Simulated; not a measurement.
**H4SeSi: test of scalar relativity from a Python script**

Wanted for H4SeSi: a test of scalar relativity.

Program: the Python package of the program. The levels of theory stand in the script. These are calculated values, not measurements.

### Step 1. Starting point

Bond lengths: Si1–Se2 2.243 Å, Si1–H3 1.560 Å, Si1–H4 1.421 Å, Si1–H5 1.488 Å, Se2–H6 1.555 Å. Angles: Si1–Se2–H6 91.7°, Se2–Si1–H3 109.4°, Se2–Si1–H4 111.4°, Se2–Si1–H5 111.4°, H3–Si1–H4 110.1°, H3–Si1–H5 105.9°, H4–Si1–H5 108.6°.

No structure file is read: the coordinates are typed or built in the script.

### Step 2. Script

Input file h4sesi.py:

```python
'''Scalar relativity in H4SeSi.'''

import warnings

import dft as az
import numpy as np


def main() -> None:
    warnings.simplefilter('ignore', az.DeckWarning)

    geometry_ang = [
        ('Si', (-0.2069, -0.3029, -0.4486)),
        ('Se', (0.8961, -0.2781, 1.5048)),
        ('H', (-1.608, 0.3558, -0.2609)),
        ('H', (-0.3516, -1.6264, -0.945)),
        ('H', (0.4926, 0.5147, -1.4769)),
        ('H', (0.8199, 1.2729, 1.5803)),
    ]
    molecule = az.Crystal.molecule()
    for symbol, xyz in geometry_ang:
        molecule = molecule.atom(symbol, xyz)

    job = molecule.calculation().functional('pbe').forces()
    # a set contracted for a scalar-relativistic Hamiltonian goes with the relativistic run
    sets = {'none': 'cc-pVTZ', 'scalar': 'cc-pVTZ-DK'}
    found = {kind: job.basis(gaussian=basis).pseudopotentials(relativity=kind).run(threads=1, pin='off').report for kind, basis in sets.items()}
    for kind, each in found.items():
        dipole = 4.803205 * np.linalg.norm(each['charge_distribution']['dipole_moment_e_ang'])
        print(f'{kind:7s} E = {each["free_energy_ev"]:.4f} eV  dipole {dipole:.3f} D  largest force component {np.abs(each["forces_ev_ang"]).max():.4f} eV/A')
    print(f'relativity lowers the total energy by {found["none"]["free_energy_ev"] - found["scalar"]["free_energy_ev"]:.3f} eV')


if __name__ == '__main__':
    main()
```

### Step 3. Launch

Command:

```
$ python h4sesi.py
```

Standard output:

```text
none    E = -73280.0393 eV  dipole 0.458 D  largest force component 2.0429 eV/A
scalar  E = -74067.5480 eV  dipole 0.385 D  largest force component 2.0587 eV/A
relativity lowers the total energy by 787.509 eV
```

It took 12 s on 1 thread of Intel Xeon Platinum 8259CL at 2.50GHz (Skylake/Cascade Lake), shared host; peak memory 0.23 GiB.

### Step 4. The runs side by side

One row for each of the 2 runs:

```tsv
run	basis	relativity	energy (eV)	SCF cycles	CPU time (s)
1	cc-pVTZ	none	-73280.0393	16	5.2
2	cc-pVTZ-DK	scalar	-74067.5480	16	5.8
```

### Step 5. What came out

| quantity | value |
| --- | --- |
| relativistic lowering of the total energy | 787.509 eV |
| runs compared | 2 |

In words: The total moves by -787.5 eV, nearly all in the cores, and the dipole from 0.46 to 0.38 D. The geometry is a force-field or estimated start, not a minimum of this method. The basis set changes with the Hamiltonian (a set recontracted for scalar relativity), and most of the change in the total lies in the cores.
